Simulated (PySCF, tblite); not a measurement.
**C₄H₉BO₃Si: geometry, infrared bands and NMR shifts**

Aim: predict the infrared bands and NMR shifts of C₄H₉BO₃Si (`OB(O)C1=CO[SiH2]CC1`).

The runs use tblite 0.8.0 and PySCF 2.14.0, with density-fitted response routines of our own; the level of theory stands in each step. All values are computed, except where a source is named. Atoms count from 0, in the outputs and in this text.

### Step 1. The molecule as given

18 atoms, charge 0, multiplicity 1; geometry from: force field or distance geometry start.

Bonds of the start (Å): O0–B1 1.47, B1–O2 1.47, B1–C3 1.58, C3–C4 1.35, C4–O5 1.41, O5–Si6 1.73, Si6–C7 1.86, C7–C8 1.53, C8–C3 1.52, O0–H9 0.98, O2–H10 0.99, C4–H11 1.08, Si6–H12 1.48, Si6–H13 1.47, C7–H14 1.11, C7–H15 1.12, C8–H16 1.11, C8–H17 1.11.

### Step 2. Optimising the geometry with GFN2-xTB

The job: settings as JSON, then the geometry in Å.

```
{"job": {"kind": "relax", "xc": "GFN2-xTB", "basis": "xTB"}, "charge": 0, "multiplicity": 1}
O      2.519200    -1.640600     0.734500
B      2.041900    -0.252000     0.843800
O      2.942900     0.739100     1.451500
C      0.597600     0.152400     0.348000
C      0.229600     1.445100     0.400900
O     -1.023500     1.924900    -0.030800
Si    -2.306000     0.884200    -0.546100
C     -1.749200    -0.783100     0.046500
C     -0.262500    -0.937900    -0.273400
H      2.942500    -1.681800    -0.148500
H      3.444900     1.106400     0.682800
H      0.917600     2.184200     0.779600
H     -3.588400     1.277100     0.080600
H     -2.379200     0.881000    -2.013300
H     -2.344300    -1.567700    -0.473400
H     -1.922800    -0.865400     1.150200
H     -0.113700    -0.914400    -1.372800
H      0.044600    -1.945200     0.081500
```

The run is started by

```sh
$ OMP_NUM_THREADS=1 python probes_run.py task.json out
```

This one command runs all jobs of the session in turn.

What it wrote:

```text
step      E/eV     max force
  0    -772.11598    2.640
  1    -772.45152    1.602
  2    -772.60862    0.891
  3    -772.65682    0.825
  4    -772.71077    0.427
  5    -772.73723    0.429
  6    -772.77973    0.588
  7    -772.82807    0.633
  8    -772.88722    0.783
  9    -772.94727    0.824
 10    -773.02192    0.601
 11    -773.08499    0.812
 12    -773.13183    1.537
 13    -773.04616    2.984
 14    -773.23218    0.672
 15    -773.27712    0.661
 16    -773.38275    1.769
 17    -773.46428    0.497
 18    -773.50699    0.405
 19    -773.57009    1.051
 20    -773.59944    0.338
 21    -773.61891    0.358
 22    -773.64296    0.239
 23    -773.65517    0.258
 24    -773.66781    0.236
 25    -773.67591    0.250
 26    -773.68283    0.219
 27    -773.68787    0.145
 28    -773.69137    0.106
 29    -773.69368    0.137
 30    -773.69575    0.147
 31    -773.69784    0.120
 32    -773.69981    0.098
 33    -773.70132    0.113
 34    -773.70237    0.097
 35    -773.70323    0.075
 36    -773.70415    0.071
 37    -773.70509    0.069
 38    -773.70592    0.075
 39    -773.70663    0.076
 40    -773.70737    0.065
 41    -773.70812    0.071
 42    -773.70870    0.057
 43    -773.70907    0.043
 44    -773.70935    0.041
 45    -773.70967    0.045
 46    -773.71005    0.045
 47    -773.71042    0.044
 48    -773.71071    0.033
 49    -773.71095    0.039
 50    -773.71122    0.050
 51    -773.71152    0.043
 52    -773.71184    0.039
 53    -773.71222    0.043
 54    -773.71270    0.063
 55    -773.71326    0.077
 56    -773.71383    0.060
 57    -773.71437    0.061
 58    -773.71503    0.065
 59    -773.71599    0.094
 60    -773.71730    0.127
 61    -773.71873    0.106
 62    -773.71995    0.092
 63    -773.72082    0.074
 64    -773.72157    0.089
 65    -773.72223    0.081
 66    -773.72279    0.062
 67    -773.72317    0.040
 68    -773.72347    0.039
 69    -773.72368    0.039
 70    -773.72386    0.028
 71    -773.72402    0.033
 72    -773.72419    0.026
 73    -773.72433    0.024
 74    -773.72444    0.024
 75    -773.72455    0.024
 76    -773.72470    0.024
 77    -773.72484    0.023
 78    -773.72495    0.023
 79    -773.72503    0.025
 80    -773.72514    0.033
 81    -773.72527    0.036
 82    -773.72541    0.030
 83    -773.72551    0.023
 84    -773.72558    0.020
 85    -773.72564    0.019
 86    -773.72569    0.015
 87    -773.72573    0.015
 88    -773.72577    0.014
 89    -773.72580    0.014
 90    -773.72584    0.015
 91    -773.72587    0.014
 92    -773.72589    0.014
 93    -773.72591    0.013
 94    -773.72593    0.011
 95    -773.72596    0.011
 96    -773.72598    0.009
```

The steps of the relaxation: (not every step is listed)

| step | energy from step 0 (eV) | largest force (eV/Å) |
| --- | --- | --- |
| 0 | 0.0000 | 2.6403 |
| 1 | -0.3355 | 1.6022 |
| 2 | -0.4926 | 0.8915 |
| 3 | -0.5408 | 0.8251 |
| 4 | -0.5948 | 0.4270 |
| 5 | -0.6212 | 0.4294 |
| 6 | -0.6637 | 0.5881 |
| 7 | -0.7121 | 0.6333 |
| 8 | -0.7712 | 0.7835 |
| 16 | -1.2668 | 1.7690 |
| 24 | -1.5518 | 0.2362 |
| 32 | -1.5838 | 0.0979 |
| 40 | -1.5914 | 0.0648 |
| 48 | -1.5947 | 0.0332 |
| 56 | -1.5978 | 0.0604 |
| 64 | -1.6056 | 0.0890 |
| 72 | -1.6082 | 0.0264 |
| 80 | -1.6092 | 0.0335 |
| 88 | -1.6098 | 0.0145 |
| 91 | -1.6099 | 0.0136 |
| 92 | -1.6099 | 0.0136 |
| 93 | -1.6099 | 0.0135 |
| 94 | -1.6099 | 0.0109 |
| 95 | -1.6100 | 0.0106 |
| 96 | -1.6100 | 0.0087 |

Distances of close pairs at the start and the end, largest changes first:

| bond | before (Å) | after (Å) | change (Å) |
| --- | --- | --- | --- |
| O0–B1 | 1.472 | 1.360 | -0.112 |
| B1–O2 | 1.471 | 1.361 | -0.110 |
| O5–Si6 | 1.730 | 1.638 | -0.092 |
| C4–O5 | 1.410 | 1.348 | -0.062 |
| Si6–C7 | 1.855 | 1.896 | +0.041 |
| O2–H10 | 0.989 | 0.959 | -0.030 |
| C7–H15 | 1.120 | 1.092 | -0.029 |
| C7–H14 | 1.114 | 1.089 | -0.024 |

The end geometry stands in the next job.

### Step 3. Vibrational analysis with GFN2-xTB

The job: settings as JSON, then the geometry in Å.

```
{"job": {"kind": "ir", "xc": "GFN2-xTB", "basis": "xTB"}, "charge": 0, "multiplicity": 1}
O      2.461101    -1.461982     0.502219
B      2.041686    -0.169558     0.567938
O      2.837983     0.841962     1.009611
C      0.580782     0.164129     0.121857
C      0.142407     1.423300     0.196293
O     -1.082989     1.867638    -0.147408
Si    -2.378290     0.904901    -0.427934
C     -1.762877    -0.828960     0.031654
C     -0.300913    -0.939679    -0.415176
H      3.361680    -1.636780     0.777972
H      3.726058     0.602226     1.279075
H      0.780035     2.216667     0.563454
H     -3.420612     1.416563     0.457356
H     -2.705058     1.020549    -1.849793
H     -2.340144    -1.631674    -0.424965
H     -1.813547    -0.976007     1.112106
H     -0.256510    -0.910034    -1.509143
H      0.120449    -1.896942    -0.103428
```

What it wrote:

```text
mode    cm-1     km/mol
  1      47.3      0.18
  2      58.1      4.11
  3     133.5      2.78
  4     163.0      1.51
  5     210.7      2.78
  6     262.3      9.41
  7     356.1      1.30
  8     386.4      4.05
  9     408.9      3.95
 10     452.5     30.85
 11     493.1     29.59
 12     501.3      0.94
 13     556.4     89.90
 14     573.9     86.86
 15     595.4     17.72
 16     598.8    295.95
 17     680.9     81.11
 18     712.5     43.67
 19     733.3     13.16
 20     778.6    240.26
 21     801.2    314.24
 22     840.8      4.19
 23     867.9     67.57
 24     925.2    228.68
 25     940.5    104.72
 26     950.6     40.50
 27    1011.3      6.87
 28    1084.4     40.03
 29    1125.4     11.32
 30    1172.1    331.91
 31    1188.1     86.07
 32    1238.2    420.05
 33    1281.0     14.34
 34    1289.4     49.34
 35    1305.5     96.46
 36    1347.3     31.27
 37    1478.6      2.27
 38    1487.9      1.86
 39    1659.0    286.66
 40    2255.2    390.92
 41    2290.2    258.40
 42    2925.1     38.08
 43    2973.0     57.50
 44    2984.9     23.71
 45    3001.1     43.51
 46    3054.2     29.25
 47    3596.6      3.93
 48    3605.9      2.58
```

Which atoms move in the most intense modes:

| cm⁻¹ | km/mol | atoms |
| --- | --- | --- |
| 599 | 295.9 | B1 38 %, H12 14 %, H13 12 % |
| 779 | 240.3 | H13 42 %, H12 36 %, Si6 12 % |
| 801 | 314.2 | Si6 34 %, O5 21 % |
| 1172 | 331.9 | O5 30 %, C4 23 %, C3 11 % |
| 1238 | 420.1 | B1 70 %, O2 12 %, O0 11 % |
| 1659 | 286.7 | C3 49 %, C4 47 % |
| 2255 | 390.9 | H13 89 % |
| 2290 | 258.4 | H12 89 % |

### Step 4. Shielding tensors: PBE0/pcSseg-1

Settings changed since step 3:

```diff
@@ -1,2 +1,2 @@
-{"job": {"kind": "ir", "xc": "GFN2-xTB", "basis": "xTB"}, "charge": 0, "multiplicity": 1}
+{"job": {"kind": "nmr", "xc": "PBE0", "basis": "pcSseg-1"}, "charge": 0, "multiplicity": 1}
 O      2.461101    -1.461982     0.502219
```

Level: GIAO PBE0/pcSseg-1 NMR shielding, non-relativistic, gas phase.

What it wrote:

```text
coarse grid: 15896 points
cycle   1  E = -697.0761961074  dE =  1.450e+00  |g| = 1.046e+00  |ddm| = 3.877e+00
cycle   2  E = -696.9188678583  dE =  1.573e-01  |g| = 1.416e+00  |ddm| = 1.735e+00
cycle   3  E = -697.2750426335  dE = -3.562e-01  |g| = 1.049e-01  |ddm| = 1.072e+00
cycle   4  E = -697.2766609146  dE = -1.618e-03  |g| = 5.551e-02  |ddm| = 1.257e-01
cycle   5  E = -697.2772653679  dE = -6.045e-04  |g| = 1.822e-02  |ddm| = 6.051e-02
cycle   6  E = -697.2773321561  dE = -6.679e-05  |g| = 5.445e-03  |ddm| = 1.929e-02
cycle   7  E = -697.2773389688  dE = -6.813e-06  |g| = 1.126e-03  |ddm| = 5.292e-03
final grid: 149944 points
cycle   8  E = -697.3579122977  dE = -3.880e-05  |g| = 1.109e-02  |ddm| = 2.819e-02
cycle   9  E = -697.3578829066  dE =  2.939e-05  |g| = 1.667e-02  |ddm| = 1.929e-02
cycle  10  E = -697.3579359457  dE = -5.304e-05  |g| = 1.642e-03  |ddm| = 1.251e-02
cycle  11  E = -697.3579365262  dE = -5.805e-07  |g| = 3.769e-04  |ddm| = 1.737e-03
cycle  12  E = -697.3579365551  dE = -2.885e-08  |g| = 1.203e-04  |ddm| = 3.997e-04
cycle  13  E = -697.3579365582  dE = -3.101e-09  |g| = 3.993e-05  |ddm| = 1.368e-04
cycle  14  E = -697.3579365585  dE = -3.379e-10  |g| = 9.637e-06  |ddm| = 3.663e-05
converged SCF energy = -697.3579365585

GIAO shielding tensors (ppm)
atom      isotropic    diamagn.    paramagn.     s11        s22        s33       span
  0 O      221.214     386.504    -165.290    147.166    255.074    261.402    114.235
  1 B       74.796     196.020    -121.224     62.670     69.126     92.592     29.922
  2 O      231.540     385.563    -154.023    154.641    265.454    274.525    119.883
  3 C       75.219     261.753    -186.534    -14.626     72.627    167.655    182.281
  4 C       23.811     249.253    -225.442    -91.426     58.252    104.607    196.033
  5 O      220.304     395.948    -175.644    104.274    184.965    371.672    267.398
  6 Si     368.218     879.769    -511.552    343.945    353.749    406.960     63.015
  7 C      178.340     253.120     -74.780    164.521    183.548    186.951     22.430
  8 C      165.644     248.110     -82.466    155.786    168.407    172.740     16.954
  9 H       28.708      30.490      -1.783     23.191     23.972     38.959     15.768
 10 H       28.916      30.136      -1.220     23.178     24.098     39.473     16.295
 11 H       24.367      30.989      -6.622     19.728     24.982     28.392      8.664
 12 H       26.542      28.253      -1.711     22.984     24.558     32.082      9.098
 13 H       26.525      28.793      -2.268     23.114     24.458     32.003      8.890
 14 H       30.987      29.933       1.054     26.309     28.361     38.292     11.983
 15 H       30.740      31.506      -0.766     26.520     28.728     36.972     10.453
 16 H       29.525      31.972      -2.447     25.251     27.774     35.550     10.299
 17 H       28.762      32.055      -3.293     22.191     28.946     35.148     12.956
```

Wall time 69 s (1 thread of Arm Neoverse N1, shared host); peak memory 0.92 GiB.

The references, computed at this level on geometries of the same kind, shield at (ppm): ¹H TMS 31.72, ¹³C TMS 186.9, ²⁹Si TMS 349.2, ¹⁷O H2O 336.1, ¹¹B BF3·OEt2 100.1. Their shielding less the atom's gives the shift. The references are single molecules in the gas phase, so shifts against H2O, NH3, PH3, H3PO4 or CFCl3 are not on the usual liquid scales and can be off by tens of ppm. Atoms listed in one row are averaged.

| atoms | environment | σ (ppm) | δ (ppm) | δ scaled to CDCl3 |
| --- | --- | --- | --- | --- |
| C4 | alkene carbon bearing oxygen | 23.8 | 163.1 | 157.3 |
| C3 | β carbon of an enol-ether or enamine type C=C | 75.2 | 111.7 | 107.1 |
| C8 | allylic sp3 CH2 | 165.6 | 21.3 | 18.9 |
| C7 | sp3 CH2 bonded to Si | 178.3 | 8.6 | 6.5 |
| H11 | hydrogen on an alkene carbon bearing oxygen | 24.37 | 7.35 | 7.03 |
| H12, H13 | hydrogen on a silicon bonded to C, O, in a 6-membered ring | 26.53 | 5.18 | – |
| H9, H10 | hydrogen on an oxygen bonded to B | 28.81 | 2.91 | – |
| H16, H17 | hydrogen on an allylic sp3 CH2 | 29.14 | 2.57 | 2.53 |
| H14, H15 | hydrogen on an sp3 CH2 bonded to Si | 30.86 | 0.85 | 0.91 |
| O5 | oxygen bonded to C, Si, in a 6-membered ring | 220.3 | 115.8 | – |
| O0, O2 | oxygen bonded to B, H | 226.4 | 109.7 | – |
| B1 | boron bonded to C, 2 O | 74.8 | 25.3 | – |
| Si6 | silicon bonded to C, O, 2 H, in a 6-membered ring | 368.2 | -19.1 | – |

The scaled column applies a straight-line fit of computed shieldings to shifts measured in CDCl3 (root-mean-square error 0.16 ppm for H, 1.9 ppm for C).

Charges from the same density, by scheme (e):

| atoms | Mulliken | IAO | Hirshfeld | ESP fit |
| --- | --- | --- | --- | --- |
| O0, O2 | -0.42 | -0.55 | -0.25 | -0.69 |
| B1 | 0.60 | 0.48 | 0.23 | 0.56 |
| C3 | -0.49 | -0.24 | -0.12 | -0.24 |
| C4 | 0.29 | 0.09 | 0.04 | 0.03 |
| O5 | -0.59 | -0.59 | -0.20 | -0.35 |
| Si6 | 0.87 | 1.01 | 0.41 | 0.59 |
| C7 | -0.53 | -0.56 | -0.17 | -0.33 |
| C8 | -0.19 | -0.25 | -0.07 | 0.15 |

Mayer bond orders: O0–B1 1.22, B1–O2 1.21, B1–C3 0.91, C3–C4 1.81, C4–O5 0.98, O5–Si6 0.91, Si6–C7 0.92, C7–C8 1.03, C8–C3 1.03.

Ring of atoms C3, C4, O5, Si6, C7, C8: NICS(0) -0.3, NICS(1) -1.4, NICS(1)zz 2.4 ppm (means of both faces).

### Step 5. Outcome

| quantity | value |
| --- | --- |
| strongest single infrared mode (GFN2-xTB) | 1238 cm⁻¹, 420 km/mol |
| zero-point energy (GFN2-xTB) | 82.0 kcal/mol |
| ¹³C shifts against TMS (PBE0/pcSseg-1) | 163.1, 111.7, 21.3, 8.6 ppm |
| ¹H shifts against TMS (PBE0/pcSseg-1, means over atoms taken as alike) | 7.35, 5.18, 2.91, 2.57, 0.85 ppm |
| ¹⁷O shifts against H2O (PBE0/pcSseg-1, means over atoms taken as alike) | 115.8, 109.7 ppm |
| ¹¹B shifts against BF3·OEt2 (PBE0/pcSseg-1) | 25.3 ppm |
| ²⁹Si shifts against TMS (PBE0/pcSseg-1) | -19.1 ppm |

What this shows: The optimisation took 96 steps and gained 1.610 eV; among the close pairs (by a distance rule), O0–B1 changed most, from 1.472 to 1.360 Å. No mode is imaginary among the 48: a minimum at this level. The strongest single mode, at 1238 cm⁻¹, moves mainly B1. GFN2-xTB is a fitted tight-binding method: band positions and strengths are rough. Its intensities can rank the bands wrongly. C4 (alkene carbon bearing oxygen) lies farthest downfield among carbon, at 163.1 ppm; an sp2 carbon further deshielded by the attached heteroatom. H11 (hydrogen on an alkene carbon bearing oxygen) lies farthest downfield among hydrogen, at 7.35 ppm; attached to an sp2 carbon and in the plane of the double bond. At PBE0/pcSseg-1: The largest span, 267 ppm, is at O5, where the paramagnetic term is -176 ppm.
